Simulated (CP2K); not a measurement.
**C2H6FSn (SMILES C[CH2][SnH][F]) at GFN2-xTB**

What is the energy difference between two shapes of C2H6FSn at GFN2-xTB? 

The calculation is run with CP2K 2026.2.

4 further runs of the same task are left out: 1 that didn't finish, 3 set aside as unsound or not needed.

**1. The system as given**

C2H6FSn has 10 atoms, charge 0, and is taken as a doublet. SMILES: `C[CH2][SnH][F]`. Geometry: a GFN2-xTB relaxation, a rough one for these elements and not checked as a minimum. This is one conformer, not always the lowest.

Bond lengths: C1–C2 1.497 Å, C2–Sn3 2.423 Å, Sn3–F4 2.053 Å, C1–H5 1.087 Å, C1–H6 1.094 Å, C1–H7 1.089 Å, C2–H8 1.087 Å, C2–H9 1.087 Å, Sn3–H10 1.936 Å. Some angles: C1–C2–Sn3 107.0°, C2–Sn3–F4 94.0°, C1–C2–H8 113.6°, C1–C2–H9 113.5°, Sn3–C2–H8 106.2°, Sn3–C2–H9 104.2°, C2–C1–H5 111.0°, C2–C1–H6 109.7°, C2–C1–H7 111.4°, C2–Sn3–H10 109.2°.

**2. Energy and forces at GFN2-xTB**

Input file calc.inp:

```
&global
  project calc
  run_type ENERGY_FORCE
  print_level MEDIUM
&end global
&force_eval
  method QUICKSTEP
  &dft
    multiplicity 2
    lsd T
    ! Quickstep
    &qs
      method XTB
      eps_default 1.0E-10
      &xtb
        gfn_type TBLITE
        &tblite
          method GFN2
        &end tblite
        check_atomic_charges F
      &end xtb
    &end qs
    &poisson
      periodic NONE
      poisson_solver ANALYTIC
    &end poisson
    &scf
      scf_guess ATOMIC
      eps_scf 1.0E-06
      max_scf 150
      added_mos 4
      &diagonalization
        algorithm STANDARD
      &end diagonalization
      &mixing
        method DIRECT_P_MIXING
        alpha 0.4
      &end mixing
      &smear ON
        method FERMI_DIRAC
        electronic_temperature [K] 300
      &end smear
    &end scf
    &print
      &moments
        periodic F
        reference COM
        max_moment 1
      &end moments
      &mo ON
        energies T
        occupation_numbers T
        ndigits 6
        &each
          qs_scf 0
        &end each
        add_last NUMERIC
      &end mo
      &hirshfeld OFF
      &end hirshfeld
    &end print
  &end dft
  ! atoms, cell and kinds
  &subsys
    &cell
      abc 16.2 15.3 15.7
      periodic NONE
    &end cell
    &coord
      C     -0.767380     0.854780     0.007560
      C     -0.250310    -0.207220     0.927700
      Sn     1.512220    -1.374820    -0.255760
      F      0.338170    -1.792990    -1.887040
      H     -1.190380     0.417910    -0.893490
      H     -1.551850     1.429160     0.509850
      H      0.020500     1.549710    -0.278720
      H      0.202520     0.185420     1.834790
      H     -0.980580    -0.981080     1.151500
      H      2.667080    -0.080860    -1.116380
    &end coord
    &topology
      &center_coordinates
      &end center_coordinates
    &end topology
  &end subsys
  &print
    &forces ON
    &end forces
  &end print
&end force_eval
```

Launch:

```console
$ OMP_NUM_THREADS=1 cp2k.psmp calc.inp > calc.out
```

Log:

```text
CP2K| version string:                                       CP2K version 2026.2
[...]
 GLOBAL| Method name                                                        CP2K
[...]
 GLOBAL| Run type                                                   ENERGY_FORCE
[...]
                             - Atoms:                                         10
[...]
                             - Spherical basis functions:                     27
[...]
 Number of electrons:                                                         13
[...]
  *** SCF run converged in    29 steps ***
[...]
  Fermi energy:                                                -0.36391340393830
[...]
 TB_DIPOLE| Moment [Debye]          0.20168848       0.90127144       3.51387353
 TB_DIPOLE| Derivative [a.u.]       0.00000000       0.00000000       0.00000000
[...]
 ENERGY| Total FORCE_EVAL ( QS ) energy [hartree]            -14.174936730163873
 FORCES| Atomic forces [hartree/bohr]
 FORCES|   Atom     x               y               z               |f|
 FORCES|      1 -3.38158211E-04  4.78284372E-04 -1.85943995E-04   6.14558447E-04
 FORCES|      2 -8.59964248E-04 -9.43428005E-05  8.17189314E-04   1.19005775E-03
 FORCES|      3  1.22272040E-04 -5.80385026E-04  2.92893873E-04   6.61501362E-04
 FORCES|      4 -1.23032197E-04 -1.32961018E-04 -2.64293750E-04   3.20416510E-04
 FORCES|      5  1.69671343E-04  6.92983810E-05  2.00813667E-05   1.84374325E-04
 FORCES|      6  1.05698729E-04 -7.96858050E-05 -1.77569292E-04   2.21478898E-04
 FORCES|      7  5.54645485E-05  1.46909304E-06 -5.36915454E-05   7.72091732E-05
 FORCES|      8  1.97097017E-04  6.56459050E-06  1.81587778E-04   2.68075455E-04
 FORCES|      9 -1.68907750E-04 -1.98099134E-04  1.04496091E-04   2.80521885E-04
 FORCES|     10  8.39858728E-04  5.29857347E-04 -7.34749841E-04   1.23530111E-03
 FORCES| Sum    -3.26344854E-17  2.82976767E-17  1.60245081E-16
 FORCES| Total atomic force                                       1.65964617E-16
[...]
```

It took 0.93 s on 1 thread of Intel Xeon Platinum 8488C (Sapphire Rapids), shared host; peak memory 0.19 GiB.

**3. The distorted shape**

Input file molecule.inp:

```
&GLOBAL
 PROJECT molecule
 RUN_TYPE ENERGY_FORCE
 PRINT_LEVEL MEDIUM
&END GLOBAL

&FORCE_EVAL
 METHOD QS
 &DFT
  MULTIPLICITY 2
  SPIN_POLARIZED T
  &QS
   METHOD XTB
   EPS_DEFAULT 1.0E-10
   &XTB
    GFN_TYPE TBLITE
    &TBLITE
     METHOD GFN2
    &END TBLITE
    CHECK_ATOMIC_CHARGES F
   &END XTB
  &END QS
  &POISSON
   PERIODIC NONE
   POISSON_SOLVER ANALYTIC
  &END POISSON
  &SCF
   SCF_GUESS ATOMIC
   EPS_SCF 1.0E-06
   MAX_SCF 150
   ADDED_MOS 4
   &DIAGONALIZATION
    ALGORITHM STANDARD
   &END DIAGONALIZATION
   &MIXING
    METHOD DIRECT_P_MIXING
    ALPHA 0.4
   &END MIXING
   &SMEAR ON
    METHOD FERMI_DIRAC
    ELECTRONIC_TEMPERATURE [K] 300
   &END SMEAR
  &END SCF
  &PRINT
   &MOMENTS
    PERIODIC F
    REFERENCE COM
    MAX_MOMENT 1
   &END MOMENTS
   &MO ON
    ENERGIES T
    OCCUPATION_NUMBERS T
    NDIGITS 6
    &EACH
     QS_SCF 0
    &END EACH
    ADD_LAST NUMERIC
   &END MO
   &HIRSHFELD OFF
   &END HIRSHFELD
  &END PRINT
 &END DFT
 &SUBSYS
  &CELL
   ABC 16.2 15.3 15.7
   PERIODIC NONE
  &END CELL
  &COORD
   C     -0.831189     0.796968     0.041533
   C     -0.205354    -0.187043     0.874431
   Sn     1.505565    -1.202915    -0.291564
   F      0.377476    -1.757718    -1.852210
   H     -1.195065     0.472128    -0.877918
   H     -1.528492     1.455636     0.480303
   H      0.041322     1.547889    -0.291763
   H      0.151940     0.087954     1.883355
   H     -1.024191    -0.992397     1.176445
   H      2.663847    -0.037066    -1.054455
  &END COORD
  &TOPOLOGY
   &CENTER_COORDINATES
   &END CENTER_COORDINATES
  &END TOPOLOGY
 &END SUBSYS
 &PRINT
  &FORCES ON
  &END FORCES
 &END PRINT
&END FORCE_EVAL
```

Launch:

```console
$ OMP_NUM_THREADS=1 cp2k.psmp -i molecule.inp -o molecule.out
```

Log:

```text
CP2K| version string:                                       CP2K version 2026.2
[...]
 GLOBAL| Method name                                                        CP2K
[...]
 GLOBAL| Run type                                                   ENERGY_FORCE
[...]
                             - Atoms:                                         10
[...]
                             - Spherical basis functions:                     27
[...]
 Number of electrons:                                                         13
[...]
  *** SCF run converged in    27 steps ***
[...]
  Fermi energy:                                                -0.35957270013977
[...]
 TB_DIPOLE| Moment [Debye]          0.48897347       1.13308150       2.98462431
 TB_DIPOLE| Derivative [a.u.]       0.00000000       0.00000000       0.00000000
[...]
 ENERGY| Total FORCE_EVAL ( QS ) energy [hartree]            -14.150402022268080
 FORCES| Atomic forces [hartree/bohr]
 FORCES|   Atom     x               y               z               |f|
 FORCES|      1  5.91502662E-02  6.93894139E-02 -2.42890054E-02   9.43588922E-02
 FORCES|      2 -3.55936295E-02 -5.91967461E-02  5.31932404E-02   8.71818905E-02
 FORCES|      3  4.04592733E-03 -1.66956055E-02  1.45716328E-02   2.25265456E-02
 FORCES|      4 -4.35768278E-03 -1.28664295E-04 -8.76227687E-03   9.78690195E-03
 FORCES|      5 -1.45686024E-02 -1.94656811E-02 -2.42813190E-02   3.43618883E-02
 FORCES|      6 -1.87345281E-02  8.74852455E-03  1.69739908E-02   2.67513661E-02
 FORCES|      7 -2.80534756E-02 -1.93753542E-02  9.20324512E-03   3.53143253E-02
 FORCES|      8  3.32047788E-03  1.02147742E-02 -1.28902615E-02   1.67787374E-02
 FORCES|      9  2.87784835E-02  1.62760237E-02 -1.56625251E-02   3.65844878E-02
 FORCES|     10  6.01276344E-03  1.02333149E-02 -8.05672117E-03   1.43452018E-02
 FORCES| Sum     4.33680869E-17  6.93889390E-17 -6.93889390E-18
 FORCES| Total atomic force                                       8.21204242E-17
[...]
```

Run time: 0.92 s. Hardware: 1 thread of Intel Xeon Platinum 8488C (Sapphire Rapids), shared host; peak memory 0.19 GiB.

**4. Outcome**

At GFN2-xTB:

| quantity | value |
| --- | --- |
| first shape: total energy | -14.17494 Eh |
| first shape: dipole moment (from atomic charges alone) | 3.63 D |
| first shape: HOMO energy (highest over α and β) | -10.13 eV |
| first shape: LUMO energy (lowest over α and β) | -9.68 eV |
| first shape: largest force on an atom | 0.064 eV/Å |
| distorted shape: total energy | -14.15040 Eh |
| distorted shape: dipole moment (from atomic charges alone) | 3.23 D |
| distorted shape: HOMO energy (highest over α and β) | -9.99 eV |
| distorted shape: LUMO energy (lowest over α and β) | -9.58 eV |
| distorted shape: largest force on an atom | 4.852 eV/Å |
| energy change with the atoms displaced | 0.668 eV |

What this shows: With the atoms displaced the energy rises by 0.67 eV (64.4 kJ/mol). The dipole (first shape) comes from point charges on the atoms alone, without atomic dipoles, so it is partial. The dipole (distorted shape) comes from point charges on the atoms alone, without atomic dipoles, so it is partial.
